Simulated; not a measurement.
# CH4OSi2: geometry optimisation

The task: find the minimum of CH4OSi2 nearest to the start.

Program: an electronic-structure code. Level of theory: RKS B3LYP-D4/def2-SVP. These are calculated values, not measurements.

## Step 1: The system as given

8 atoms, charge 0, spin multiplicity 1.

Atoms are counted from 1 here; the program's logs count them from 0.

Bond lengths: C1–Si2 1.759 Å, C1–H5 1.105 Å, C1–H6 1.103 Å, Si2–Si3 2.307 Å, Si3–O4 1.684 Å, Si3–H7 1.512 Å, O4–H8 0.977 Å. Angles: Si2–C1–H5 119.5°, Si2–C1–H6 125.9°, H5–C1–H6 113.9°, C1–Si2–Si3 111.4°, Si2–Si3–O4 121.6°, Si2–Si3–H7 119.2°, O4–Si3–H7 101.5°, Si3–O4–H8 112.7°.

As a file:

```xyz
8
charge 0, multiplicity 1
C    -0.7795    1.7706   -0.3770
Si   -0.2797    0.8831    1.0573
Si    1.0061   -0.9515    0.5061
O     0.3321   -2.3204   -0.2062
H    -1.5559    2.5526   -0.2902
H    -0.2872    1.7368   -1.3632
H     1.9011   -1.5692    1.5570
H    -0.3370   -2.1020   -0.8839
```

## Step 2: Relaxation

File input.yaml:

```yaml
crystal:
  periodic: [false, false, false]
  atoms:
    - { symbol: C, position_ang: [-0.779514, 1.770572, -0.376966] }
    - { symbol: Si, position_ang: [-0.279742, 0.883052, 1.057316] }
    - { symbol: Si, position_ang: [1.006142, -0.951463, 0.506097] }
    - { symbol: O, position_ang: [0.332053, -2.320446, -0.206163] }
    - { symbol: H, position_ang: [-1.555944, 2.552649, -0.290244] }
    - { symbol: H, position_ang: [-0.287164, 1.73683, -1.363156] }
    - { symbol: H, position_ang: [1.901134, -1.569158, 1.556978] }
    - { symbol: H, position_ang: [-0.336965, -2.102026, -0.883862] }
basis:
  gaussian: { orbitals: def2-SVP }
hamiltonian:
  xc: { name: B3LYP }
  dispersion: d4
output:
  forces: true
relax:
  f_tol: 0.003
  max_steps: 120
```

Command:

```
> dft run input.yaml --threads 1 --pin off --max-ram 2560MiB --backend cpu --events-out ev --progress --plain --runs-dir out
```

What it wrote:

```text
Warning: RAYON_NUM_THREADS=1 ignored (pool sized by the plan → 1); use --threads N
The last accepted step is kept in <dir> (removed where the run ends without a failure and the disk answers)
Engine: dft, x86_64-unknown-linux-gnu
Functional definition: B3LYP
  parameter a0 = 0.2
  parameter ax = 0.72
  parameter ac = 0.81
  exchange = (1 - a0 - ax)*slater_x + ax*b88_x + a0*exact_x
  correlation = (1 - ac)*vwn_rpa_c + ac*lyp_c
870 factors; integrals over basis functions are off by at most 2.9e-4 eV
mean field evaluation 1: about -18882.4557 eV, gradient 7.4e1 eV
mean field evaluation 2: about -18831.2260 eV, gradient 1.4e2 eV
mean field evaluation 4: about -18895.3243 eV, gradient 1.3e1 eV
mean field evaluation 8: about -18896.0715 eV, gradient 2.1e-1 eV
mean field evaluation 16: about -18896.0756 eV, gradient 1.5e-5 eV
mean field -18896.07555651 eV, -694.4179684816 hartree, gradient 1.5e-5 eV, S^2 0.000000; 0 other end points of the search recorded, 0 dependent functions left out
the calculation of the forces begins
reference -18896.07579411 eV, -694.4179772135 hartree; 23, 23 occupied and 61, 61 virtual orbitals, 870 factors
relax step   1: F+E_penalty+E_count = -18896.38728786 eV  Δ(F+E_penalty+E_count) = +0.000e0 eV  max|allowed force component| = 5.649e-1 eV/Å  Δτ_max = 0.0000 Å  (28 SCF iters, accepted)
these checks for a lower state are left out or cut short: starts, cluster_reference, orbital_swaps, neighbouring_geometries, increment
870 factors; integrals over basis functions are off by at most 2.9e-4 eV
mean field -18896.08278414 eV, -694.4182340924 hartree, gradient 3.1e-5 eV, S^2 0.000000; 0 other end points of the search recorded, 0 dependent functions left out
the calculation of the forces begins
reference -18896.08302139 eV, -694.4182428110 hartree; 23, 23 occupied and 61, 61 virtual orbitals, 870 factors
relax step   2: F+E_penalty+E_count = -18896.39573427 eV  Δ(F+E_penalty+E_count) = -8.446e-3 eV  max|allowed force component| = 3.208e-1 eV/Å  Δτ_max = 0.0641 Å  (28 SCF iters, accepted)
these checks for a lower state are left out or cut short: starts, cluster_reference, orbital_swaps, neighbouring_geometries, increment
870 factors; integrals over basis functions are off by at most 2.9e-4 eV
mean field -18896.07784385 eV, -694.4180525399 hartree, gradient 3.9e-5 eV, S^2 0.000000; 0 other end points of the search recorded, 0 dependent functions left out
the calculation of the forces begins
reference -18896.07808041 eV, -694.4180612334 hartree; 23, 23 occupied and 61, 61 virtual orbitals, 870 factors
relax step   3: F+E_penalty+E_count = -18896.39204246 eV  Δ(F+E_penalty+E_count) = +3.692e-3 eV  max|allowed force component| = 2.038e-1 eV/Å  Δτ_max = 0.0533 Å  (28 SCF iters, rejected (line search))
these checks for a lower state are left out or cut short: starts, cluster_reference, orbital_swaps, neighbouring_geometries, increment
870 factors; integrals over basis functions are off by at most 2.9e-4 eV
mean field evaluation 32: about -18896.0861 eV, gradient 8.0e-6 eV
mean field -18896.08613538 eV, -694.4183572481 hartree, gradient 2.5e-5 eV, S^2 0.000000; 0 other end points of the search recorded, 0 dependent functions left out
the calculation of the forces begins
reference -18896.08637228 eV, -694.4183659538 hartree; 23, 23 occupied and 61, 61 virtual orbitals, 870 factors
relax step   4: F+E_penalty+E_count = -18896.39946434 eV  Δ(F+E_penalty+E_count) = -3.730e-3 eV  max|allowed force component| = 2.096e-1 eV/Å  Δτ_max = 0.0259 Å  (29 SCF iters, accepted)
these checks for a lower state are left out or cut short: starts, cluster_reference, orbital_swaps, neighbouring_geometries, increment
870 factors; integrals over basis functions are off by at most 2.8e-4 eV
mean field -18896.08781880 eV, -694.4184191124 hartree, gradient 3.5e-5 eV, S^2 0.000000; 0 other end points of the search recorded, 0 dependent functions left out
the calculation of the forces begins
reference -18896.08805596 eV, -694.4184278279 hartree; 23, 23 occupied and 61, 61 virtual orbitals, 870 factors
relax step   5: F+E_penalty+E_count = -18896.40003687 eV  Δ(F+E_penalty+E_count) = -5.725e-4 eV  max|allowed force component| = 1.181e-1 eV/Å  Δτ_max = 0.0498 Å  (27 SCF iters, accepted)
these checks for a lower state are left out or cut short: starts, cluster_reference, orbital_swaps, neighbouring_geometries, increment
870 factors; integrals over basis functions are off by at most 2.4e-4 eV
mean field -18896.08369866 eV, -694.4182677001 hartree, gradient 4.5e-5 eV, S^2 0.000000; 0 other end points of the search recorded, 0 dependent functions left out
the calculation of the forces begins
reference -18896.08393602 eV, -694.4182764230 hartree; 23, 23 occupied and 61, 61 virtual orbitals, 870 factors
relax step   6: F+E_penalty+E_count = -18896.39581543 eV  Δ(F+E_penalty+E_count) = +4.221e-3 eV  max|allowed force component| = 1.715e-1 eV/Å  Δτ_max = 0.0514 Å  (28 SCF iters, rejected (line search))
these checks for a lower state are left out or cut short: starts, cluster_reference, orbital_swaps, neighbouring_geometries, increment
870 factors; integrals over basis functions are off by at most 2.7e-4 eV
mean field -18896.08890591 eV, -694.4184590630 hartree, gradient 3.3e-5 eV, S^2 0.000000; 0 other end points of the search recorded, 0 dependent functions left out
the calculation of the forces begins
reference -18896.08914298 eV, -694.4184677754 hartree; 23, 23 occupied and 61, 61 virtual orbitals, 870 factors
relax step   7: F+E_penalty+E_count = -18896.40149947 eV  Δ(F+E_penalty+E_count) = -1.463e-3 eV  max|allowed force component| = 2.247e-2 eV/Å  Δτ_max = 0.0249 Å  (28 SCF iters, accepted)
these checks for a lower state are left out or cut short: starts, cluster_reference, orbital_swaps, neighbouring_geometries, increment
870 factors; integrals over basis functions are off by at most 2.7e-4 eV
mean field -18896.08882993 eV, -694.4184562709 hartree, gradient 2.8e-5 eV, S^2 0.000000; 0 other end points of the search recorded, 0 dependent functions left out
the calculation of the forces begins
reference -18896.08906716 eV, -694.4184649891 hartree; 23, 23 occupied and 61, 61 virtual orbitals, 870 factors
relax step   8: F+E_penalty+E_count = -18896.40151501 eV  Δ(F+E_penalty+E_count) = -1.553e-5 eV  max|allowed force component| = 2.301e-2 eV/Å  Δτ_max = 0.0096 Å  (29 SCF iters, accepted)
these checks for a lower state are left out or cut short: starts, cluster_reference, orbital_swaps, neighbouring_geometries, increment
870 factors; integrals over basis functions are off by at most 2.7e-4 eV
mean field -18896.08897839 eV, -694.4184617266 hartree, gradient 2.3e-5 eV, S^2 0.000000; 0 other end points of the search recorded, 0 dependent functions left out
the calculation of the forces begins
reference -18896.08921553 eV, -694.4184704414 hartree; 23, 23 occupied and 61, 61 virtual orbitals, 870 factors
relax step   9: F+E_penalty+E_count = -18896.40160481 eV  Δ(F+E_penalty+E_count) = -8.981e-5 eV  max|allowed force component| = 1.563e-2 eV/Å  Δτ_max = 0.0053 Å  (25 SCF iters, accepted)
these checks for a lower state are left out or cut short: starts, cluster_reference, orbital_swaps, neighbouring_geometries, increment
870 factors; integrals over basis functions are off by at most 2.7e-4 eV
mean field -18896.08900226 eV, -694.4184626039 hartree, gradient 7.0e-5 eV, S^2 0.000000; 0 other end points of the search recorded, 0 dependent functions left out
the calculation of the forces begins
reference -18896.08923939 eV, -694.4184713182 hartree; 23, 23 occupied and 61, 61 virtual orbitals, 870 factors
relax step  10: F+E_penalty+E_count = -18896.40161286 eV  Δ(F+E_penalty+E_count) = -8.048e-6 eV  max|allowed force component| = 1.620e-2 eV/Å  Δτ_max = 0.0033 Å  (22 SCF iters, accepted)
these checks for a lower state are left out or cut short: starts, cluster_reference, orbital_swaps, neighbouring_geometries, increment
870 factors; integrals over basis functions are off by at most 2.7e-4 eV
mean field evaluation 64: about -18896.0855 eV, gradient 1.8e-1 eV
mean field -18896.08896520 eV, -694.4184612420 hartree, gradient 1.7e-5 eV, S^2 0.000000; 0 other end points of the search recorded, 0 dependent functions left out
the calculation of the forces begins
reference -18896.08920230 eV, -694.4184699551 hartree; 23, 23 occupied and 61, 61 virtual orbitals, 870 factors
relax step  11: F+E_penalty+E_count = -18896.40161472 eV  Δ(F+E_penalty+E_count) = -1.855e-6 eV  max|allowed force component| = 1.110e-2 eV/Å  Δτ_max = 0.0033 Å  (26 SCF iters, accepted)
these checks for a lower state are left out or cut short: starts, cluster_reference, orbital_swaps, neighbouring_geometries, increment
870 factors; integrals over basis functions are off by at most 2.7e-4 eV
mean field -18896.08896036 eV, -694.4184610642 hartree, gradient 7.0e-5 eV, S^2 0.000000; 0 other end points of the search recorded, 0 dependent functions left out
the calculation of the forces begins
reference -18896.08919747 eV, -694.4184697778 hartree; 23, 23 occupied and 61, 61 virtual orbitals, 870 factors
relax step  12: F+E_penalty+E_count = -18896.40164246 eV  Δ(F+E_penalty+E_count) = -2.774e-5 eV  max|allowed force component| = 1.020e-2 eV/Å  Δτ_max = 0.0039 Å  (22 SCF iters, accepted)
these checks for a lower state are left out or cut short: starts, cluster_reference, orbital_swaps, neighbouring_geometries, increment
870 factors; integrals over basis functions are off by at most 2.7e-4 eV
mean field -18896.08891758 eV, -694.4184594920 hartree, gradient 4.7e-5 eV, S^2 0.000000; 0 other end points of the search recorded, 0 dependent functions left out
the calculation of the forces begins
reference -18896.08915468 eV, -694.4184682054 hartree; 23, 23 occupied and 61, 61 virtual orbitals, 870 factors
relax step  13: F+E_penalty+E_count = -18896.40165163 eV  Δ(F+E_penalty+E_count) = -9.177e-6 eV  max|allowed force component| = 8.035e-3 eV/Å  Δτ_max = 0.0025 Å  (22 SCF iters, accepted)
these checks for a lower state are left out or cut short: starts, cluster_reference, orbital_swaps, neighbouring_geometries, increment
870 factors; integrals over basis functions are off by at most 2.7e-4 eV
mean field -18896.08884095 eV, -694.4184566758 hartree, gradient 2.6e-5 eV, S^2 0.000000; 0 other end points of the search recorded, 0 dependent functions left out
the calculation of the forces begins
reference -18896.08907803 eV, -694.4184653885 hartree; 23, 23 occupied and 61, 61 virtual orbitals, 870 factors
relax step  14: F+E_penalty+E_count = -18896.40165935 eV  Δ(F+E_penalty+E_count) = -7.717e-6 eV  max|allowed force component| = 6.290e-3 eV/Å  Δτ_max = 0.0041 Å  (25 SCF iters, accepted)
these checks for a lower state are left out or cut short: starts, cluster_reference, orbital_swaps, neighbouring_geometries, increment
870 factors; integrals over basis functions are off by at most 2.7e-4 eV
mean field -18895.97295426 eV, -694.4141979187 hartree, gradient 1.9e-5 eV, S^2 0.000000; 0 other end points of the search recorded, 0 dependent functions left out
the calculation of the forces begins
reference -18895.97319131 eV, -694.4142066301 hartree; 23, 23 occupied and 61, 61 virtual orbitals, 870 factors
relax step  15: F+E_penalty+E_count = -18896.28685714 eV  Δ(F+E_penalty+E_count) = +1.148e-1 eV  max|allowed force component| = 1.346e0 eV/Å  Δτ_max = 0.0686 Å  (32 SCF iters, rejected (line search))
these checks for a lower state are left out or cut short: starts, cluster_reference, orbital_swaps, neighbouring_geometries, increment
870 factors; integrals over basis functions are off by at most 2.7e-4 eV
mean field evaluation 96: about -18896.0887 eV, gradient 9.9e-6 eV
mean field -18896.08870623 eV, -694.4184517249 hartree, gradient 9.9e-6 eV, S^2 0.000000; 0 other end points of the search recorded, 0 dependent functions left out
the calculation of the forces begins
reference -18896.08894331 eV, -694.4184604374 hartree; 23, 23 occupied and 61, 61 virtual orbitals, 870 factors
relax step  16: F+E_penalty+E_count = -18896.40163180 eV  Δ(F+E_penalty+E_count) = +2.755e-5 eV  max|allowed force component| = 1.081e-2 eV/Å  Δτ_max = 0.0045 Å  (26 SCF iters, rejected (line search))
these checks for a lower state are left out or cut short: starts, cluster_reference, orbital_swaps, neighbouring_geometries, increment
870 factors; integrals over basis functions are off by at most 2.7e-4 eV
mean field -18896.08876737 eV, -694.4184539719 hartree, gradient 7.7e-5 eV, S^2 0.000000; 0 other end points of the search recorded, 0 dependent functions left out
the calculation of the forces begins
reference -18896.08900444 eV, -694.4184626839 hartree; 23, 23 occupied and 61, 61 virtual orbitals, 870 factors
relax step  17: F+E_penalty+E_count = -18896.40166835 eV  Δ(F+E_penalty+E_count) = -8.993e-6 eV  max|allowed force component| = 3.666e-3 eV/Å  Δτ_max = 0.0022 Å  (22 SCF iters, accepted)
these checks for a lower state are left out or cut short: starts, cluster_reference, orbital_swaps, neighbouring_geometries, increment
870 factors; integrals over basis functions are off by at most 2.7e-4 eV
mean field -18896.08876547 eV, -694.4184539021 hartree, gradient 3.1e-5 eV, S^2 0.000000; 0 other end points of the search recorded, 0 dependent functions left out
the calculation of the forces begins
reference -18896.08900252 eV, -694.4184626135 hartree; 23, 23 occupied and 61, 61 virtual orbitals, 870 factors
relax step  18: F+E_penalty+E_count = -18896.40166437 eV  Δ(F+E_penalty+E_count) = +3.979e-6 eV  max|allowed force component| = 9.370e-3 eV/Å  Δτ_max = 0.0011 Å  (22 SCF iters, rejected (line search))
these checks for a lower state are left out or cut short: starts, cluster_reference, orbital_swaps, neighbouring_geometries, increment
870 factors; integrals over basis functions are off by at most 2.7e-4 eV
mean field -18896.08877286 eV, -694.4184541735 hartree, gradient 1.9e-5 eV, S^2 0.000000; 0 other end points of the search recorded, 0 dependent functions left out
the calculation of the forces begins
reference -18896.08900992 eV, -694.4184628856 hartree; 23, 23 occupied and 61, 61 virtual orbitals, 870 factors
relax step  19: F+E_penalty+E_count = -18896.40167143 eV  Δ(F+E_penalty+E_count) = -3.084e-6 eV  max|allowed force component| = 1.533e-3 eV/Å  Δτ_max = 0.0006 Å  (21 SCF iters, accepted)
870 factors; integrals over basis functions are off by at most 2.7e-4 eV
mean field -18896.08877286 eV, -694.4184541735 hartree, gradient 1.9e-5 eV, S^2 0.000000; 1 other end points of the search recorded, 0 dependent functions left out
the calculation of the forces begins
reference -18896.08900992 eV, -694.4184628855 hartree; 23, 23 occupied and 61, 61 virtual orbitals, 870 factors
Total energy: -18896.40190850 eV, -694.4299616960 hartree
Atom 0 at    -0.770986     1.757167    -0.368891 Å, force     0.000813    -0.001394     0.001087 eV/Å
Atom 1 at    -0.294082     0.900613     1.078488 Å, force     0.001533     0.001015    -0.001090 eV/Å
Atom 2 at     0.996747    -0.944241     0.512287 Å, force    -0.000724     0.000064     0.001207 eV/Å
Atom 3 at     0.333832    -2.287470    -0.216033 Å, force     0.001015    -0.000098     0.000572 eV/Å
Atom 4 at    -1.537459     2.540512    -0.304060 Å, force    -0.001019    -0.000132    -0.000548 eV/Å
Atom 5 at    -0.289012     1.699159    -1.350066 Å, force    -0.000508     0.000098     0.000137 eV/Å
Atom 6 at     1.897992    -1.565992     1.536283 Å, force    -0.000408    -0.000445    -0.000172 eV/Å
Atom 7 at    -0.337031    -2.099739    -0.888008 Å, force    -0.000702     0.000891    -0.001193 eV/Å
Dipole moment:     0.047041    -0.144562    -0.309905 e Å
```

Wall time 2.8 min (1 thread of AMD EPYC (Zen 3), shared host); peak memory 0.17 GiB.

Relaxation path: (the energy doesn't fall at every step)

```csv
step,energy from step 1 (eV),largest force component (eV/Å)
1,0.0000,0.5649
2,-0.0084,0.3208
3,-0.0048,0.2038
4,-0.0122,0.2096
5,-0.0127,0.1181
6,-0.0085,0.1715
7,-0.0142,0.0225
8,-0.0142,0.0230
9,-0.0143,0.0156
10,-0.0143,0.0162
11,-0.0143,0.0111
12,-0.0144,0.0102
13,-0.0144,0.0080
14,-0.0144,0.0063
15,0.1004,1.3463
16,-0.0143,0.0108
17,-0.0144,0.0037
18,-0.0144,0.0094
19,-0.0144,0.0015
```

Bonds that changed most:

```csv
bond,before (Å),after (Å),change (Å)
Si3–O4,1.684,1.666,-0.018
Si2–Si3,2.307,2.322,+0.015
Si3–H7,1.512,1.499,-0.013
C1–Si2,1.759,1.748,-0.011
O4–H8,0.977,0.968,-0.009
C1–H6,1.103,1.095,-0.008
C1–H5,1.105,1.098,-0.008
```

## Step 3: What came out

```
             quantity      value
        energy gained  0.0144 eV
root mean square move    0.026 Å
        dipole moment     1.66 D
```

In words: Bond lengths: C1–Si2 1.748 Å, C1–H5 1.098 Å, C1–H6 1.095 Å, Si2–Si3 2.322 Å, Si3–O4 1.666 Å, Si3–H7 1.499 Å, O4–H8 0.968 Å. Angles: Si2–C1–H5 119.4°, Si2–C1–H6 126.6°, H5–C1–H6 113.5°, C1–Si2–Si3 109.8°, Si2–Si3–O4 121.7°, Si2–Si3–H7 119.8°, O4–Si3–H7 101.7°, Si3–O4–H8 115.0°. No frequencies were computed here.
